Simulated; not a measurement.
# CoO: magnetic order and moments, part 3 of 4

Aim, for CoO: find which magnetic order is lowest.

DFT PBE, scalar-relativistic, plane waves, PAW for the base; runs at other levels say so in their headings and inputs. Earlier steps stand in the parts before.

### Step 5. Magnetic start with U = 5 eV: ferromagnetic

Contents of input.yaml:

```yaml
crystal:
  lattice:
    - [0.0, 2.2499728228, 2.2499728228]
    - [2.2499728228, 0.0, 2.2499728228]
    - [2.2499728228, 2.2499728228, 0.0]
  atoms:
    - { symbol: Co, position: [0.0, 0.0, 0.0], spin: 3.0 }
    - { symbol: O, position: [0.25, 0.25, 0.25] }
basis:
  ecutwfc: 420
kpoints:
  mp_grid: { grid: [16, 16, 16] }
hamiltonian:
  xc: pbe
  hubbard: { sites: [{ species: Co, l: d, u_eff: 5.0 }] }
scf:
  occupations: { method: gaussian, width: 0.05 }
output:
  forces: true
  stress: true
  eigenvalues: true
  populations: true
magnetization:
  spin_polarized: true
```

Run with:

```bash
> dft run input.yaml --threads 1 --pin off --max-ram 2560MiB --backend cpu --events-out ev --progress --plain --runs-dir out
```

What it wrote:

```text
Warning: RAYON_NUM_THREADS=1 ignored (pool sized by the plan → 1); use --threads N
Co: projections on atomic orbitals take those of the free atom [Ne] 3s2 3p6 3d7 4s2, of charge +0.00 (hamiltonian.pseudopotentials.projection_atoms); the dataset's partial waves leave at most 1.4e-6 of an orbital's norm unspanned inside its sphere
O: projections on atomic orbitals take those of the free atom [He] 2s2 2p4, of charge +0.00 (hamiltonian.pseudopotentials.projection_atoms); the dataset's partial waves leave at most 1.9e-8 of an orbital's norm unspanned inside its sphere
Engine: dft, aarch64-unknown-linux-gnu
Pseudopotentials: kind: paw
Pseudopotential: Co, paw, valence charge 17, recommended cutoff 420 eV (normal), Co.paw
Pseudopotential: O, paw, valence charge 6, recommended cutoff 420 eV (normal), O.paw
Functional definition: PBE
  parameter kappa = 0.804
  parameter beta = 0.06672455060314922
  exchange = pbe_x(kappa = kappa, mu = beta*pi^2/3)
  correlation = pbe_c(beta = beta)
Crystal: 2 atoms, lattice volume = 22.780 Å³
Basis set: ecut = 420 eV, 459 PW (Γ), exchange–correlation on 48×48×48 points (8 copies of the dense FFT grid, shifted against one another)
Bands: 17, of which v1, the nominal top of the filled ones, is band 12 counted from 1 (11 counted from 0)
Symmetry: 24 space group operations
Space group: F-43m (ITA 216), of the structure as read, at distance tolerance 2.8e-5 Å
Magnetic group: BNS 216.74 (UNI 1576), of the structure as read, at distance tolerance 2.8e-5 Å
k-points: 145 of 4096 (time reversal used)
Non-local potential: Co, projectors of the file, l = 0: 3, l = 1: 2, l = 2: 3, l = 3: 1
Non-local potential: O, projectors of the file, l = 0: 2, l = 1: 2, l = 2: 1
PAW form: soft (Blöchl's): semilocal exchange-correlation on the pseudo side does not see the compensation charge
PAW one-centre angular grid: Co, 590 points (default); XC on 64 Gauss nodes
PAW one-centre angular grid: O, 110 points (default); XC on 64 Gauss nodes
Initial density: superposition of atomic densities (chi_scale 0.1, normalization cell, long waves kept (reshape's long-wave potential 0.00 eV rms))
Starting moments: Σ|m| = 3 μB on 1 of 2 sites
Initial wavefunctions: pseudopotential atomic-orbital guess
Functional: x = pbe(κ = 0.804, μ = 0.2195149727645171), c = pbe(β = 0.06672455060314922)
SCF iter   1: F=—  HF=-5690.540354 eV  |F-HF|=—  |Δ(HF+E_count)|=         —  Δρ=2.28e-1 (↑6.71e-2 ↓2.28e-1)  dr2=1.50e1  dr2_m=1.46e0  M=2.342 μB ∫|m|=2.342 μB  β_m=0.30  ethr=3.10e-3  ⟨swp⟩=5.6  Hψ=22291  notcnv=0
preconditioner: auto → none  [metal: Δε(μ)=0.002 eV  Ē_g=14.596 eV  σ=0.050 eV  W_gap=0.02  n_scr=8 (ndim 8)  ℏωp=30.1 eV  f_vac=0.000  D(μ)=2.14/eV (n_scr^D=26)  sad-step TF]
SCF iter   2: F=—  HF=-5689.365763 eV  |F-HF|=—  |Δ(HF+E_count)|=    1.17e0  Δρ=5.69e-2 (↑4.32e-2 ↓5.69e-2)  dr2=6.53e-1  dr2_m=2.62e-1  M=3.000 μB ∫|m|=3.000 μB  β_m=1.00  ethr=3.10e-3  ⟨swp⟩=3.0  Hψ=13034  notcnv=0  defer=350
SCF iter   3: F=—  HF=-5689.650762 eV  |F-HF|=—  |Δ(HF+E_count)|=   2.85e-1  Δρ=3.31e-2 (↑2.31e-2 ↓3.31e-2)  dr2=2.43e-1  dr2_m=1.66e-2  M=3.000 μB ∫|m|=3.002 μB  β_m=0.30  ethr=2.84e-3  ⟨swp⟩=2.5  Hψ=9406  notcnv=0  defer=320
SCF iter   4: F=—  HF=-5690.183799 eV  |F-HF|=—  |Δ(HF+E_count)|=   5.33e-1  Δρ=2.06e-2 (↑9.60e-3 ↓2.06e-2)  dr2=3.13e-2  dr2_m=2.08e-2  M=3.000 μB ∫|m|=3.003 μB  β_m=1.00  ethr=1.06e-3  ⟨swp⟩=2.5  Hψ=8279  notcnv=0  defer=324
SCF iter   5: F=—  HF=-5690.609341 eV  |F-HF|=—  |Δ(HF+E_count)|=   4.26e-1  Δρ=1.45e-2 (↑6.17e-3 ↓1.45e-2)  dr2=4.74e-2  dr2_m=4.76e-3  M=3.000 μB ∫|m|=3.006 μB  β_m=1.00  ethr=1.36e-4  ⟨swp⟩=2.1  Hψ=10313  notcnv=0  defer=346
SCF iter   6: F=—  HF=-5690.860386 eV  |F-HF|=—  |Δ(HF+E_count)|=   2.51e-1  Δρ=1.08e-2 (↑6.52e-3 ↓1.08e-2)  dr2=4.57e-2  dr2_m=1.21e-3  M=3.000 μB ∫|m|=3.006 μB  β_m=1.00  ethr=1.36e-4  ⟨swp⟩=2.5  Hψ=7431  notcnv=0  defer=346
SCF iter   7: F=—  HF=-5690.994311 eV  |F-HF|=—  |Δ(HF+E_count)|=   1.34e-1  Δρ=3.75e-3 (↑3.75e-3 ↓3.58e-3)  dr2=4.86e-3  dr2_m=4.32e-5  M=3.000 μB ∫|m|=3.005 μB  β_m=0.30  ethr=1.36e-4  ⟨swp⟩=2.4  Hψ=9835  notcnv=0  defer=360
Mixer restart at iter 7: flushing history
spin-set hold released at iteration 7 (site moments contracting): the magnetisation degrees of freedom join the quasi-Newton model from the next iteration; the mixer history was flushed
SCF iter   8: F=—  HF=-5691.067640 eV  |F-HF|=—  |Δ(HF+E_count)|=   7.33e-2  Δρ=3.75e-3 (↑1.97e-3 ↓3.75e-3)  dr2=2.79e-3  dr2_m=4.91e-4  M=3.000 μB ∫|m|=3.005 μB  β_m=0.65  ethr=2.11e-5  ⟨swp⟩=2.3  Hψ=8796  notcnv=0  defer=360
SCF iter   9: F=—  HF=-5691.179666 eV  |F-HF|=—  |Δ(HF+E_count)|=   1.12e-1  Δρ=1.35e-2 (↑1.32e-2 ↓1.35e-2)  dr2=1.14e-1  dr2_m=7.91e-5  M=3.000 μB ∫|m|=3.004 μB  β_m=0.48  ethr=1.21e-5  ⟨swp⟩=3.1  Hψ=10603  notcnv=0  defer=360
SCF iter  10: F=—  HF=-5691.153819 eV  |F-HF|=—  |Δ(HF+E_count)|=   2.58e-2  Δρ=1.74e-3 (↑1.36e-3 ↓1.74e-3)  dr2=9.59e-5  dr2_m=4.88e-4  M=3.000 μB ∫|m|=3.005 μB  β_m=0.71  ethr=1.21e-5  ⟨swp⟩=2.0  Hψ=11713  notcnv=0  defer=356
SCF iter  11: F=—  HF=-5691.154069 eV  |F-HF|=—  |Δ(HF+E_count)|=   2.51e-4  Δρ=7.39e-4 (↑2.58e-4 ↓7.39e-4)  dr2=6.69e-5  dr2_m=4.59e-5  M=3.000 μB ∫|m|=3.004 μB  β_m=0.81  ethr=4.17e-7  ⟨swp⟩=2.1  Hψ=6777  notcnv=0  defer=356
SCF iter  12: F=—  HF=-5691.154101 eV  |F-HF|=—  |Δ(HF+E_count)|=   3.22e-5  Δρ=3.64e-4 (↑3.64e-4 ↓2.31e-4)  dr2=4.39e-5  dr2_m=1.40e-6  M=3.000 μB ∫|m|=3.004 μB  β_m=0.61  ethr=2.91e-7  ⟨swp⟩=2.4  Hψ=7201  notcnv=0  defer=356
SCF iter  13: F=—  HF=-5691.154085 eV  |F-HF|=—  |Δ(HF+E_count)|=   1.59e-5  Δρ=3.40e-5 (↑3.03e-5 ↓3.40e-5)  dr2=6.27e-8  dr2_m=1.97e-7  M=3.000 μB ∫|m|=3.004 μB  β_m=0.80  ethr=4.35e-10  ⟨swp⟩=7.1  Hψ=28377  notcnv=0
SCF iter  14: F=-5691.154086 eV  HF=-5691.154086 eV  |F-HF|=1.26e-9  |Δ(HF+E_count)|=   2.29e-7  Δρ=4.67e-6 (↑4.67e-6 ↓3.86e-6)  dr2=1.54e-9  dr2_m=3.31e-9  M=3.000 μB ∫|m|=3.004 μB  ethr=2.73e-10  ⟨swp⟩=5.0  Hψ=19635  notcnv=0
SCF 1 converged in 14 iterations: F = -5691.154086 eV  dr2 = 1.54e-9
Symmetry: 4 space group operations
k-points: 554 of 4096 (time reversal used)
Initial density: read from a saved state, or passed on in memory by an earlier SCF of this step, an earlier step, the calling program or the single point that the run made first
Starting moments: Σ|m| = 3 μB on 1 of 2 sites; this step starts from the density that it was given
Initial wavefunctions: those read from a saved state, or passed on in memory by an earlier step or the calling program
iter 1 solved again at ethr=6.71e-12 eV; its pass at ethr=4.35e-6 eV (dr2=1.54e-9 eV) is discarded
SCF iter   1: F=—  HF=-5691.154086 eV  |F-HF|=—  |Δ(HF+E_count)|=         —  Δρ=4.67e-6 (↑4.67e-6 ↓3.86e-6)  dr2=1.54e-9  dr2_m=3.31e-9  M=3.000 μB ∫|m|=3.004 μB  ethr=6.71e-12  ⟨swp⟩=1.0  Hψ=113609  notcnv=0
preconditioner: auto → none  [insulator: Δε(μ)=0.604 eV  Ē_g=14.794 eV  σ=0.050 eV  W_gap=1.00  n_scr=8 (ndim 8)  ℏωp=30.1 eV  f_vac=0.044  D(μ)=0.00/eV (n_scr^D=0)  ε∞_Penn≈5.1]
SCF iter   2: F=—  HF=-5691.152265 eV  |F-HF|=—  |Δ(HF+E_count)|=   1.82e-3  Δρ=5.85e-4 (↑2.13e-4 ↓5.85e-4)  dr2=5.31e-5  dr2_m=1.00e-5  M=3.000 μB ∫|m|=3.005 μB  ethr=4.35e-6  ⟨swp⟩=1.0  Hψ=94399  notcnv=0
SCF iter   3: F=—  HF=-5691.154085 eV  |F-HF|=—  |Δ(HF+E_count)|=   1.82e-3  Δρ=3.47e-5 (↑2.38e-5 ↓3.47e-5)  dr2=4.73e-7  dr2_m=1.53e-8  M=3.000 μB ∫|m|=3.004 μB  ethr=1.05e-6  ⟨swp⟩=1.0  Hψ=42557  notcnv=0
SCF iter   4: F=-5691.154086 eV  HF=-5691.154086 eV  |F-HF|=1.14e-10  |Δ(HF+E_count)|=   3.98e-7  Δρ=7.58e-7 (↑2.95e-7 ↓7.58e-7)  dr2=1.50e-10  dr2_m=2.35e-11  M=3.000 μB ∫|m|=3.004 μB  ethr=4.35e-10  ⟨swp⟩=1.0  Hψ=42104  notcnv=0
SCF 2 converged in 4 iterations: F = -5691.154086 eV  dr2 = 1.50e-10
an SCF along what the orbitals of the run's state read of its open shells (or to have them read: on a GPU, or by another smearing), with 20 of the crystal's symmetry operations given up (554 k-points in place of 145), reached no lower state that the run goes on to. This is no proof of a minimum
SCF converged after 14 iterations
Magnetization: 3.0000 μB (13.0000 up, 10.0000 down)
Absolute magnetization: 3.0024 μB (∫|ρ↑−ρ↓|, with the PAW one-centre terms)
Spin contamination: 0.0039 ħ² per cell (⟨S²⟩ above its minimum at these occupations)
Per-site moments (μB) at R_I (Å): [(2.4718414882082924, 0.8037701192273707), (0.17584829483232706, 0.8037701192273707)]
Free energy (F): -5691.154086 eV
Harris-Foulkes:  -5691.154086 eV  (|F-HF|=1.26e-9)
Internal energy: -5691.154086 eV  (E = F + TS)
E sigma→0 (E₀):  -5691.154086 eV
Fermi energy:    10.953277 eV
--- Per-component energies (eV) ---
  E_band       = -382.197435
  E_kinetic    = 619.696437
  E_local      = -3870.502721  (includes V_loc(G=0)·N_el)
  E_nonlocal   = 513.792704
  E_hartree    = 1597.127589
  E_xc         = -229.189594
  E_vxc        = -294.479298  (∫ρ·V_xc dr)
  E_hubbard    = 0.794753  (on-site DFT+U / exact-exchange correction)
  E_vhub       = -16.576765  (the Hubbard potential's part of the band-sum identity)
  E_paw        = -1677.028962  (= ΣΔE_a)
  E_vpaw       = -528.387541  (= ΣTr[D̂ρ^β])
  E_aug_tail   = 0.002705  (compensation charges beyond the density's cutoff)
  E_ewald      = -2645.846997
  E_smearing   = -0.000000  (= −TS)
  E_closure    = -0.000000  (closes the sum)
  Σ components = -5691.154086   (vs F -5691.154086, Δ=0.00e0)
--- Forces (eV/Å), atoms counted from 1 ---
  atom   1  Co     0.00000000    -0.00000000     0.00000000
  atom   2  O     -0.00000000    -0.00000000     0.00000000
  max |Σ_I F_I| component: 6.94e-18 eV/Å
--- Stress (GPa, compression-positive) ---
       17.146457       0.000000      -0.000000
       -0.000000      17.146457       0.000000
       -0.000000       0.000000      17.146457
  P = ⅓ Tr σ = 17.1465 GPa (171.465 kbar)
--- Band table (eV; the first three rows and the last of 290) ---
  k-point 0 ↑: bands = ["-85.7474", "-49.0212", "-49.0212", "-49.0212", "-8.3478", "3.4460", "3.4460", "3.4460", "6.3753", "6.3753", "10.6489", "10.6489", "10.6489", "11.2532", "25.2105", "25.2105", "25.2105"]
  k-point 1 ↑: bands = ["-85.7473", "-49.0220", "-49.0213", "-49.0213", "-8.3255", "3.4294", "3.4665", "3.4665", "6.3659", "6.3659", "10.3152", "10.6200", "10.6200", "11.6193", "24.7893", "25.2472", "25.2472"]
  k-point 2 ↑: bands = ["-85.7472", "-49.0243", "-49.0217", "-49.0217", "-8.2622", "3.3937", "3.5245", "3.5245", "6.3416", "6.3416", "9.7642", "10.5356", "10.5356", "12.2558", "23.7843", "25.3220", "25.3220"]
  k-point 144 ↓: bands = ["-82.5271", "-45.8895", "-45.8851", "-45.8801", "-7.0161", "4.8578", "5.8333", "6.9662", "8.6298", "9.3801", "12.3083", "14.1652", "14.2296", "19.5656", "22.0066", "22.2543", "23.1212"]
Occupation matrices written to <dir>
--- Löwdin populations: 2 sites ---
  site symbol       q [e]    m [muB]
     0     Co     15.7914     2.6794
     1      O      7.0681     0.2830
  spilling = 0.006110 (of n_electrons = 23.000000)
```

Wall time 1.7 min (1 thread of Arm Neoverse V1, shared host); peak memory 1.5 GiB.

This run gives -2845.5770 eV/atom at zero smearing, pressure 17.15 GPa and a gap of 0.60 eV on the mesh. Site moments in spheres: Co +2.47, O +0.18 μB; cell moment 3.00 μB.

(Part 3 of 4 ends here.)
